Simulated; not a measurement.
# Ba: structure types compared, part 2 of 3

Aim: relax 2 candidate structures of Ba by the same steps and rank them by energy.

DFT PBE, scalar-relativistic, plane waves, PAW.

## 4. Relaxation repeated (candidate A)

Contents of input.yaml:

```yaml
crystal:
  lattice:
    - [3.6594803157, -7.7235852168, 0.0]
    - [3.6594803157, 7.7235852168, 0.0]
    - [0.0, 0.0, 4.487303186]
  atoms:
    - { symbol: Ba, position: [0.1297827737, 0.8702172263, 0.000485322] }
    - { symbol: Ba, position: [0.6297827737, 0.3702172263, 0.499514678] }
    - { symbol: Ba, position: [0.8702172263, 0.1297827737, 0.999514678] }
    - { symbol: Ba, position: [0.3702172263, 0.6297827737, 0.500485322] }
basis:
  ecutwfc: 420
kpoints:
  mp_grid: { grid: [8, 8, 10] }
hamiltonian:
  xc: pbe
scf:
  occupations: { method: gaussian, width: 0.1 }
output:
  forces: true
  stress: true
  eigenvalues: true
relax:
  adjacent_minimum: "off"
  f_tol: 0.01
  max_steps: 80
  cell: { stress_tol: 0.05 }
```

Log, shortened:

```text
Warning: RAYON_NUM_THREADS=1 ignored (pool sized by the plan → 1); use --threads N
[...]
Pseudopotentials: kind: paw
Pseudopotential: Ba, paw, valence charge 10, recommended cutoff 420 eV (normal), Ba.paw
Functional definition: PBE
[...]
Crystal: 4 atoms, lattice volume = 253.661 Å³
Basis set: ecut = 420 eV, 4979 PW (Γ), exchange–correlation on 120×120×60 points (8 copies of the dense FFT grid, shifted against one another)
[...]
  cell:  # Å, volume = 253.6610 Å³
    - [3.6594803157, -7.7235852168, 0.0]
    - [3.6594803157, 7.7235852168, 0.0]
    - [0.0, 0.0, 4.487303186]
  atoms:
    - { symbol: Ba, position: [0.12978277370000008, 0.8702172262999999, 0.000485322] }
    - { symbol: Ba, position: [0.6297827737000001, 0.3702172263000001, 0.49951467800000005] }
    - { symbol: Ba, position: [0.8702172262999999, 0.12978277370000008, 0.9995146780000002] }
    - { symbol: Ba, position: [0.3702172263000001, 0.6297827737000001, 0.500485322] }
```

Wall time 1.9 min (1 thread of an Arm CPU, shared host); peak memory 0.86 GiB.

Relaxation path:

| step | energy from step 1 (eV/cell) | largest force component (eV/Å) | pressure (GPa) | volume (Å³) |
| --- | --- | --- | --- | --- |
| 1 | 0.0000 | 0.0023 | -0.01 | 253.66 |
| 2 | 0.0000 | 0.0023 | -0.01 | 253.66 |

Step 1 is the start. Step 2 repeats the geometry before it on a plane-wave basis chosen anew for that cell, so its energy need not be comparable with the rows above.

Lengths and angles in the start's conventional setting:

|  | before | after | change |
| --- | --- | --- | --- |
| a (Å) | 4.487 | 4.487 | 0.0 % |
| b (Å) | 7.319 | 7.319 | 0.0 % |
| c (Å) | 15.447 | 15.447 | 0.0 % |
| volume (Å³/atom) | 63.42 | 63.42 | 0.0 % |
| shortest distance (Å) | 4.010 | 4.010 | 0.0 % |
| space group (0.01 Å) | Fmmm | Fmmm | same |

Forces and stress were held to the start's 8 operations: a distortion of lower symmetry was not tested.

## 5. Candidate B: lonsdaleite type (P6_3/mmc, No. 194)

The structure is hexagonal, space group P6_3/mmc (No. 194). The conventional cell has a = 5.699 Å, b = 5.699 Å, c = 9.404 Å, α = 90.00°, β = 90.00°, γ = 120.00°. Ba (site symmetry 3m) is surrounded by 4 Ba at 3.49 to 3.53 Å.

```
CELL_PARAMETERS angstrom
5.69909 0.00000 0.00000
-2.84955 4.93556 0.00000
0.00000 0.00000 9.40350
ATOMIC_POSITIONS crystal
Ba 0.33333 0.66667 0.43750
Ba 0.66667 0.33333 0.93750
Ba 0.66667 0.33333 0.56250
Ba 0.33333 0.66667 0.06250
```

## 6. Quick check of gap, pressure and forces (candidate B)

Contents of input.yaml:

```yaml
crystal:
  lattice:
    - [5.6990909697, 0.0, 0.0]
    - [-2.8495454848, 4.9355575583, 0.0]
    - [0.0, 0.0, 9.4035001]
  atoms:
    - { symbol: Ba, position: [0.3333333333, 0.6666666667, 0.4375] }
    - { symbol: Ba, position: [0.6666666667, 0.3333333333, 0.9375] }
    - { symbol: Ba, position: [0.6666666667, 0.3333333333, 0.5625] }
    - { symbol: Ba, position: [0.3333333333, 0.6666666667, 0.0625] }
basis:
  ecutwfc: 420
kpoints:
  mp_grid: { grid: [6, 6, 2] }
hamiltonian:
  xc: pbe
scf:
  occupations: { method: gaussian, width: 0.1 }
  lower_state_search: "off"
output:
  forces: true
  stress: true
  eigenvalues: true
```

Log, shortened:

```text
[...]
SCF converged after 7 iterations
Free energy (F): -23794.270216 eV
[...]
E sigma→0 (E₀):  -23794.251547 eV
Entropy (-TS):   -0.037338 eV (-9.335 meV/atom)
Fermi energy:    5.136793 eV
[...]
--- Forces (eV/Å), atoms counted from 1 ---
  atom   1  Ba    -0.00000000     0.00000000    -0.14215637
  atom   2  Ba    -0.00000000    -0.00000000    -0.14215637
  atom   3  Ba     0.00000000    -0.00000000     0.14215637
  atom   4  Ba     0.00000000     0.00000000     0.14215637
[...]
--- Stress (GPa, compression-positive) ---
       -0.531168      -0.000000       0.000000
       -0.000000      -0.531168       0.000000
        0.000000       0.000000      -0.358735
  P = ⅓ Tr σ = -0.4737 GPa (-4.737 kbar)
--- Band table (eV; the first three rows and the last of 14) ---
[... band rows left out ...]
[...]
```

Run time: 6 s. Hardware: 1 thread of an Arm CPU, shared host; peak memory 0.43 GiB.

Read-out: pressure -0.5 GPa, largest force 0.14 eV/Å, gap on this mesh none (metal). By this gap the next run takes a mesh of 9×9×6.

(Continued in part 3 of 3.)
